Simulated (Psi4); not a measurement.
# C2H3In (SMILES C#[C][InH2]) at PBE/def2-SV(P) (core potential, sweep point 1)

Aim: the vertical ionisation energy of C2H3In at PBE/def2-SV(P) (core potential, sweep point 1), from 2 runs. 

Program for the calculation: Psi4 1.11.

### 1 Starting point

C2H3In: 6 atoms, total charge 0, spin state singlet. As SMILES, `C#[C][InH2]`. Geometry: relaxed at PBE0-D4/def2-TZVP.

Bond lengths: C1–C2 1.210 Å, C2–In3 2.097 Å, C1–H4 1.067 Å, In3–H5 1.713 Å, In3–H6 1.713 Å. Angles: C1–C2–In3 180.0°, C2–C1–H4 180.0°, C2–In3–H5 117.0°, C2–In3–H6 117.0°, H5–In3–H6 126.0°.

### 2 The energy at PBE/def2-SV(P) (core potential, sweep point 1)

c2h3in.dat

```
memory 1.6 GB

molecule m {
  0 1
  C     -0.186600    -1.928000     0.015100
  C     -0.070400    -0.723400     0.005900
  In     0.131900     1.363900    -0.010600
  H     -0.289000    -2.989600     0.023300
  H      0.673500     2.081500    -1.468800
  H     -0.259400     2.195500     1.435000
  units angstrom
  symmetry c1
}

set {
  basis                def2-SV(P)
  puream               true
  scf_type             pk
  dft_radial_points    99
  dft_spherical_points 590
}

E = energy("pbe")
```

Command:

```
psi4 -i c2h3in.dat -o c2h3in.out -n 1
```

c2h3in.out, cut to the lines that bear on the results:

```text
[...]
    !!!  WARNING: ECP capability is in beta. Please check occupations closely.  !!!
[...]
  Running in c1 symmetry.
[...]
  Nuclear repulsion =   91.358346393140707
[...]
  Multiplicity = 1
[...]
  Nalpha       = 18
  Nbeta        = 18
[...]
    Number of basis functions: 60
[...]
   @RKS iter   1:  -267.53946615746383   -8.90305e-01   1.17223e-02 ADIIS/DIIS
[...]
   @RKS iter   9:  -267.86579003686745   -1.60517e-07   4.78827e-07 DIIS
[...]
    Orbital Energies [Eh]
    ---------------------
    Doubly Occupied:
       1A     -9.889126     2A     -9.882089     3A     -4.492505
       4A     -2.941002     5A     -2.929066     6A     -2.928700
       7A     -0.707878     8A     -0.700915     9A     -0.699156
      10A     -0.698178    11A     -0.696456    12A     -0.650130
      13A     -0.479807    14A     -0.406785    15A     -0.291870
      16A     -0.275212    17A     -0.251200    18A     -0.238867
[...]
  @RKS Final Energy:  -267.86579003686745
   => Energetics <=
    Nuclear Repulsion Energy =             91.3583463931407067
    One-Electron Energy =                -620.0782537058429398
    Two-Electron Energy =                 289.2915717170291146
    DFT Exchange-Correlation Energy =     -28.4374544411942907
    Empirical Dispersion Energy =           0.0000000000000000
    VV10 Nonlocal Energy =                  0.0000000000000000
    Total Energy =                       -267.8657900368674518
[...]
 Multipole Moments:
 ------------------------------------------------------------------------------------
     Multipole            Electronic (a.u.)      Nuclear  (a.u.)        Total (a.u.)
 ------------------------------------------------------------------------------------
 L = 1.  Multiply by 2.5417464519 to convert [e a0] to [Debye]
 Dipole X            :          3.2962141           -3.2900290            0.0061851
 Dipole Y            :         34.0573216          -33.9949526            0.0623690
 Dipole Z            :         -0.2661024            0.2657071           -0.0003953
 Magnitude           :                                                    0.0626762
[...]
```

Wall time 7.5 s (1 thread of Intel Xeon Platinum 8488C (Sapphire Rapids), shared host); peak memory 0.74 GiB.

### 3 The doublet cation

calc.inp

```
memory 1.6 GB

molecule {
  1 2
  C     -0.186600    -1.928000     0.015100
  C     -0.070400    -0.723400     0.005900
  In     0.131900     1.363900    -0.010600
  H     -0.289000    -2.989600     0.023300
  H      0.673500     2.081500    -1.468800
  H     -0.259400     2.195500     1.435000
  symmetry c1
}

set globals {
  basis                def2-SV(P)
  reference            uks
  puream               true
  scf_type             pk
  dft_radial_points    99
  dft_spherical_points 590
  maxiter              100
}

e_tot, wfn = energy("pbe", return_wfn=True)
```

Command:

```
psi4 -n 1 calc.inp calc.out
```

calc.out, cut to the lines that bear on the results:

```text
[...]
    !!!  WARNING: ECP capability is in beta. Please check occupations closely.  !!!
[...]
  Running in c1 symmetry.
[...]
  Nuclear repulsion =   91.358346393140707
[...]
  Multiplicity = 2
[...]
  Nalpha       = 18
  Nbeta        = 17
[...]
    Number of basis functions: 60
[...]
   @UKS iter   1:  -267.17086946877293   -5.21708e-01   1.14021e-02 ADIIS/DIIS
[...]
   @UKS iter  13:  -267.51485708518908   -1.69036e-08   1.41005e-07 DIIS
[...]
   @S^2 Observed:                7.553923803E-01
[...]
    Orbital Energies [Eh]
    ---------------------
    Alpha Occupied:
       1A    -10.151060     2A    -10.136996     3A     -4.724396
       4A     -3.170128     5A     -3.163316     6A     -3.161006
       7A     -0.938872     8A     -0.936302     9A     -0.931288
      10A     -0.929307    11A     -0.927750    12A     -0.910317
      13A     -0.707524    14A     -0.638900    15A     -0.527890
      16A     -0.520833    17A     -0.494221    18A     -0.491377
    Alpha Virtual:
      19A     -0.298913    20A     -0.242503    21A     -0.233515
      22A     -0.194249    23A     -0.156585    24A     -0.092996
      25A     -0.088551    26A     -0.073275    27A     -0.032477
[...]
  @UKS Final Energy:  -267.51485708518908
   => Energetics <=
    Nuclear Repulsion Energy =             91.3583463931407067
    One-Electron Energy =                -611.5627309865449206
    Two-Electron Energy =                 280.8365234518603302
    DFT Exchange-Correlation Energy =     -28.1469959436451624
    Empirical Dispersion Energy =           0.0000000000000000
    VV10 Nonlocal Energy =                  0.0000000000000000
    Total Energy =                       -267.5148570851890781
  UHF NO Occupations:
  HONO-2 :   16  A 1.9990099
  HONO-1 :   17  A 1.9986031
[...]
 Multipole Moments:
 ------------------------------------------------------------------------------------
     Multipole            Electronic (a.u.)      Nuclear  (a.u.)        Total (a.u.)
 ------------------------------------------------------------------------------------
 L = 1.  Multiply by 2.5417464519 to convert [e a0] to [Debye]
 Dipole X            :          3.1868115           -3.2900290           -0.1032174
 Dipole Y            :         32.9251033          -33.9949526           -1.0698492
 Dipole Z            :         -0.2575347            0.2657071            0.0081724
 Magnitude           :                                                    1.0748479
[...]
```

Run time: 13 s. Hardware: 1 thread of Intel Xeon Platinum 8488C (Sapphire Rapids), shared host; peak memory 0.75 GiB.

### 4 Outcome

Level: PBE/def2-SV(P) (core potential, sweep point 1).

```
                                          quantity          value
                      singlet C2H3In: total energy  -267.86579 Eh
                     singlet C2H3In: dipole moment         0.16 D
                       singlet C2H3In: HOMO energy       -6.50 eV
                       singlet C2H3In: LUMO energy       -2.67 eV
                     singlet C2H3In: HOMO–LUMO gap        3.83 eV
                      doublet cation: total energy  -267.51486 Eh
doublet cation: HOMO energy (highest over α and β)      -13.20 eV
 doublet cation: LUMO energy (lowest over α and β)      -12.53 eV
                              doublet cation: ⟨S²⟩          0.755
vertical ionisation energy (to the doublet cation)       9.549 eV
```

**Reading.** The vertical ionisation energy comes to 9.55 eV (220 kcal/mol). The negative HOMO energy of the first species, 6.50 eV, lies 3.05 eV below that difference.
